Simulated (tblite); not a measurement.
# IPEA1-xTB run of CH6SSn (SMILES C[S][SnH3])

What is the electronic atomisation energy of CH6SSn at IPEA1-xTB? 

The results are computed with tblite 0.8.0.

14 further runs of the same task are left out: 14 set aside as unsound or not needed.

## (1) The structure to begin with

CH6SSn: 9 atoms, total charge 0, spin state singlet. As SMILES, `C[S][SnH3]`. The coordinates come from a PBE0-D4/def2-TZVP relaxation.

Bond lengths: C1–S2 1.817 Å, S2–Sn3 2.394 Å, C1–H4 1.090 Å, C1–H5 1.090 Å, C1–H6 1.090 Å, Sn3–H7 1.709 Å, Sn3–H8 1.701 Å, Sn3–H9 1.709 Å. Some angles: C1–S2–Sn3 99.5°, S2–C1–H4 106.5°, S2–C1–H5 111.6°, S2–C1–H6 111.6°, S2–Sn3–H7 108.9°, S2–Sn3–H8 106.7°, S2–Sn3–H9 108.9°, H4–C1–H5 108.6°, H4–C1–H6 108.6°, H5–C1–H6 109.9°.

## (2) Energy and gradient at IPEA1-xTB

File calc.py:

```python
import json
import numpy as np
from tblite.interface import Calculator

symbols = ["C", "S", "Sn", "H", "H", "H", "H", "H", "H"]
numbers = np.array([6, 16, 50, 1, 1, 1, 1, 1, 1])
positions = np.array([  # bohr
    [-1.425042, 1.980055, -1.868372],
    [-1.268384, -1.449420, -1.856089],
    [1.387248, -2.066604, 1.754800],
    [-2.609145, 2.507667, -3.469537],
    [0.437661, 2.822495, -2.124430],
    [-2.291293, 2.705143, -0.145131],
    [4.204074, -0.569374, 1.248353],
    [1.780689, -5.240777, 2.083612],
    [-0.048755, -0.776677, 4.344480],
])

tb = Calculator("IPEA1-xTB", numbers, positions, charge=0, uhf=0)
tb.set("verbosity", 0)
tb.set("accuracy", 0.1)
tb.add("spin-polarization", 1.0)
sp = tb.singlepoint()

print(f"Total energy: {sp.get('energy'):.8f} Eh")
eps = np.atleast_2d(sp.get("orbital-energies")) * 27.211386
occ = np.atleast_2d(sp.get("orbital-occupations"))
filled = occ.sum(axis=0) if eps.shape[0] == 1 else occ[0]
homo = np.nonzero(filled > 0.5)[0].max()
print("  MO   occupation   energy/eV")
for i in range(max(0, homo - 4), min(eps.shape[1], homo + 5)):
    print(f"{i + 1:4d} {filled[i]:10.4f} {eps[0, i]:12.4f}")
mu = sp.get("dipole") * 2.541746
print(f"|mu|: {np.linalg.norm(mu):.4f} D, components " + " ".join(f"{c:.4f}" for c in mu))
q = sp.get("charges")
g = sp.get("gradient")
print("atom     charge      dE/dx        dE/dy        dE/dz   (Eh/bohr)")
for i, s in enumerate(symbols):
    print(f"{s:<2}{i + 1:<3} {q[i]:9.4f} {g[i, 0]:12.7f} {g[i, 1]:12.7f} {g[i, 2]:12.7f}")
print(f"gradient norm {np.linalg.norm(g):.6f} Eh/bohr")
out = {k: np.asarray(sp.get(k)).tolist() for k in ("energy", "gradient", "charges", "dipole", "orbital-energies", "orbital-occupations")}
out.update(symbols=symbols, positions=(positions * 0.529177210903).tolist())
json.dump(out, open("results.json", "w"))
```

The run is started by

```console
python calc.py
```

Output:

```text
Total energy: -12.02700725 Eh
  MO   occupation   energy/eV
   6     1.0000     -14.0301
   7     1.0000     -13.5318
   8     1.0000     -13.3456
   9     1.0000     -12.1835
  10     1.0000     -11.2270
  11     0.0000      -6.1213
  12     0.0000      -5.4160
  13     0.0000      -4.5978
  14     0.0000      -4.0664
|mu|: 2.2385 D, components 0.7672 1.7548 1.1588
atom     charge      dE/dx        dE/dy        dE/dz   (Eh/bohr)
C 1     -0.0274    0.0036010   -0.0115538    0.0041513
S 2     -0.1558   -0.0008082    0.0000520   -0.0011035
Sn3      0.0037   -0.0135385    0.0027903   -0.0183919
H 4      0.0400   -0.0017290    0.0032856   -0.0021866
H 5      0.0442    0.0013631    0.0034699   -0.0013822
H 6      0.0442   -0.0019696    0.0033705    0.0010672
H 7      0.0125    0.0222379    0.0122478   -0.0044237
H 8      0.0261    0.0025999   -0.0242377    0.0019478
H 9      0.0126   -0.0117567    0.0105753    0.0203216
gradient norm 0.051680 Eh/bohr
```

It took 0.31 s on 1 thread of Intel Xeon at 2.70GHz, shared host.

## (3) The C atom: the energy at IPEA1-xTB

File job.py:

```python
import json
import numpy as np
from ase import Atoms
from tblite.ase import TBLite
from ase.units import Debye

atoms = Atoms(
    symbols=["C"],
    positions=[
        [0.000000, 0.000000, 0.000000],
    ],
)
start = atoms.get_positions()

atoms.calc = TBLite(
    method="IPEA1-xTB",
    charge=0,
    multiplicity=3,
    accuracy=0.1,
    spin_polarization=1.0,
)
print(f"Energy: {atoms.get_potential_energy():.6f} eV")
print(f"Dipole: {np.linalg.norm(atoms.get_dipole_moment()) / Debye:.4f} D")
for a, q in zip(atoms, atoms.get_charges()):
    print(f"{a.symbol}{a.index + 1} {q:+.4f}")
json.dump(dict(energy=atoms.get_potential_energy(), forces=atoms.get_forces().tolist(), dipole=atoms.get_dipole_moment().tolist(), charges=atoms.get_charges().tolist(),
               symbols=atoms.get_chemical_symbols(), start=start.tolist(), final=atoms.positions.tolist()), open("results.json", "w"))
```

Run the same way, it converges to -1.93940 Eh (log not shown).

## (4) The H atom: a single-point energy at IPEA1-xTB

File calc.py:

```python
import json
import numpy as np
from tblite.interface import Calculator
from tblite.interface import symbols_to_numbers

geometry = """
H      0.000000     0.000000     0.000000
"""
lines = [l.split() for l in geometry.strip().splitlines()]
symbols = [l[0] for l in lines]
numbers = np.array(symbols_to_numbers(symbols))
positions = np.array([l[1:4] for l in lines], float) / 0.529177210903

calculator = Calculator("IPEA1-xTB", numbers, positions, charge=0, uhf=1)
calculator.set("verbosity", 0)
calculator.set("accuracy", 0.1)
calculator.add("spin-polarization", 1.0)
result = calculator.singlepoint()

print(f"Energy: {result.get('energy') * 27.211386:.8f} eV")
eps = np.atleast_2d(result.get("orbital-energies")) * 27.211386
occ = np.atleast_2d(result.get("orbital-occupations"))
filled = occ.sum(axis=0) if eps.shape[0] == 1 else occ[0]
homo = np.nonzero(filled > 0.5)[0].max()
print(f"HOMO {eps[0, homo]:.4f} eV")
if homo + 1 < eps.shape[1]:
    print(f"LUMO {eps[0, homo + 1]:.4f} eV, gap {eps[0, homo + 1] - eps[0, homo]:.4f} eV")
mu = result.get("dipole") * 2.541746
print(f"dipole: {np.linalg.norm(mu):.4f} D, components " + " ".join(f"{c:.4f}" for c in mu))
q = result.get("charges")
print("Charges:", " ".join(f"{s}{i + 1}={c:+.4f}" for i, (s, c) in enumerate(zip(symbols, q))))
out = {k: np.asarray(result.get(k)).tolist() for k in ("energy", "gradient", "charges", "dipole", "orbital-energies", "orbital-occupations")}
out.update(symbols=symbols, positions=(positions * 0.529177210903).tolist())
json.dump(out, open("results.json", "w"))
```

The run is started by

```console
python calc.py
```

Output:

```text
Energy: -11.49644913 eV
HOMO -12.4710 eV
LUMO -5.5092 eV, gap 6.9618 eV
dipole: 0.0000 D, components 0.0000 0.0000 0.0000
Charges: H1=-0.0000
```

Run time: 0.23 s. Hardware: 1 thread of Intel Xeon at 2.70GHz, shared host.

## (5) The S atom: the energy at IPEA1-xTB

File start.xyz:

```xyz
1
start geometry
S      0.000000     0.000000     0.000000
```

File calc.py:

```python
import json
import numpy as np
from tblite.interface import Calculator
from tblite.interface import symbols_to_numbers

symbols = list(map(str, np.loadtxt("start.xyz", skiprows=2, usecols=0, dtype=str, ndmin=1)))
numbers = np.array(symbols_to_numbers(symbols))
positions = np.loadtxt("start.xyz", skiprows=2, usecols=(1, 2, 3), ndmin=2) / 0.52917721

xtb = Calculator("IPEA1-xTB", numbers, positions, charge=0, uhf=2)
xtb.set("verbosity", 0)
xtb.set("accuracy", 0.1)
xtb.add("spin-polarization", 1.0)
sp = xtb.singlepoint()

print(f"Energy: {sp.get('energy') * 2625.4996:.8f} kJ/mol")
eps = np.atleast_2d(sp.get("orbital-energies")) * 27.211386
occ = np.atleast_2d(sp.get("orbital-occupations"))
filled = occ.sum(axis=0) if eps.shape[0] == 1 else occ[0]
homo = np.nonzero(filled > 0.5)[0].max()
print("  MO   occupation   energy/eV")
for i in range(max(0, homo - 4), min(eps.shape[1], homo + 5)):
    print(f"{i + 1:4d} {filled[i]:10.4f} {eps[0, i]:12.4f}")
mu = sp.get("dipole") * 2.541746
print(f"dipole: {np.linalg.norm(mu):.4f} D, components " + " ".join(f"{c:.4f}" for c in mu))
q = sp.get("charges")
print("Charges:", " ".join(f"{s}{i + 1}={c:+.4f}" for i, (s, c) in enumerate(zip(symbols, q))))
out = {k: np.asarray(sp.get(k)).tolist() for k in ("energy", "gradient", "charges", "dipole", "orbital-energies", "orbital-occupations")}
out.update(symbols=symbols, positions=(positions * 0.529177210903).tolist())
json.dump(out, open("results.json", "w"))
```

The run is started by

```console
python calc.py
```

Output:

```text
Energy: -9495.80882108 kJ/mol
  MO   occupation   energy/eV
   1     1.0000     -25.4147
   2     1.0000     -12.9802
   3     1.0000     -12.9802
   4     1.0000     -12.9802
   5     0.0000      -2.4587
   6     0.0000      -2.4587
   7     0.0000      -2.4587
   8     0.0000      -2.4587
dipole: 0.0000 D, components 0.0000 0.0000 0.0000
Charges: S1=-0.0000
```

Run time: 0.25 s. Hardware: 1 thread of Intel Xeon at 2.70GHz, shared host.

## (6) The Sn atom: a single-point energy at IPEA1-xTB

File calc.py:

```python
import json
import numpy as np
from tblite.interface import Calculator
from tblite.interface import symbols_to_numbers

geometry = """
Sn     0.000000     0.000000     0.000000
"""
lines = [l.split() for l in geometry.strip().splitlines()]
symbols = [l[0] for l in lines]
numbers = np.array(symbols_to_numbers(symbols))
positions = np.array([l[1:4] for l in lines], float) / 0.5291772

tb = Calculator("IPEA1-xTB", numbers, positions, charge=0, uhf=2)
tb.set("verbosity", 0)
tb.set("accuracy", 0.1)
tb.add("spin-polarization", 1.0)
result = tb.singlepoint()

print(f"Total energy: {result.get('energy') * 27.211386:.8f} eV")
eps = np.atleast_2d(result.get("orbital-energies")) * 27.211386
occ = np.atleast_2d(result.get("orbital-occupations"))
filled = occ.sum(axis=0) if eps.shape[0] == 1 else occ[0]
homo = np.nonzero(filled > 0.5)[0].max()
print(f"HOMO {eps[0, homo]:.4f} eV")
if homo + 1 < eps.shape[1]:
    print(f"LUMO {eps[0, homo + 1]:.4f} eV, gap {eps[0, homo + 1] - eps[0, homo]:.4f} eV")
mu = result.get("dipole") * 2.541746
print(f"|mu|: {np.linalg.norm(mu):.4f} D, components " + " ".join(f"{c:.4f}" for c in mu))
q = result.get("charges")
print("Charges:", " ".join(f"{s}{i + 1}={c:+.4f}" for i, (s, c) in enumerate(zip(symbols, q))))
out = {k: np.asarray(result.get(k)).tolist() for k in ("energy", "gradient", "charges", "dipole", "orbital-energies", "orbital-occupations")}
out.update(symbols=symbols, positions=(positions * 0.529177210903).tolist())
json.dump(out, open("results.json", "w"))
```

Run the same way, it converges to -2.23330 Eh (log not shown).

## (7) Summary of results

Level: IPEA1-xTB.

```
                                      quantity         value
                        molecule: total energy  -12.02701 Eh
                       molecule: dipole moment        2.24 D
                         molecule: HOMO energy     -11.23 eV
                         molecule: LUMO energy      -6.12 eV
                       molecule: HOMO–LUMO gap       5.11 eV
            molecule: largest force on an atom    1.325 eV/Å
                          C atom: total energy   -1.93940 Eh
                         C atom: dipole moment        0.00 D
              C atom: largest force on an atom    0.000 eV/Å
                          H atom: total energy   -0.42249 Eh
                         H atom: dipole moment        0.00 D
 H atom: HOMO energy (as the program lists it)     -12.47 eV
              H atom: largest force on an atom    0.000 eV/Å
                          S atom: total energy   -3.61676 Eh
                         S atom: dipole moment        0.00 D
 S atom: HOMO energy (as the program lists it)     -12.98 eV
 S atom: LUMO energy (as the program lists it)      -2.46 eV
              S atom: largest force on an atom    0.000 eV/Å
                         Sn atom: total energy   -2.23330 Eh
                        Sn atom: dipole moment        0.00 D
Sn atom: HOMO energy (as the program lists it)      -8.44 eV
Sn atom: LUMO energy (as the program lists it)      -3.80 eV
             Sn atom: largest force on an atom    0.000 eV/Å
                 electronic atomisation energy     46.331 eV
```

What this shows: Taking the molecule apart into free atoms costs 46.33 eV (1068 kcal/mol), before zero-point energy and without spin-orbit coupling. The largest force (molecule) is 1.33 eV/Å: the shape isn't a stationary point for this species at this level. Tight-binding and semi-empirical models aren't fitted to free atoms, so this value can be far from the true one. Mulliken charges (molecule) run from -0.16 on S2 to +0.04 on H5.
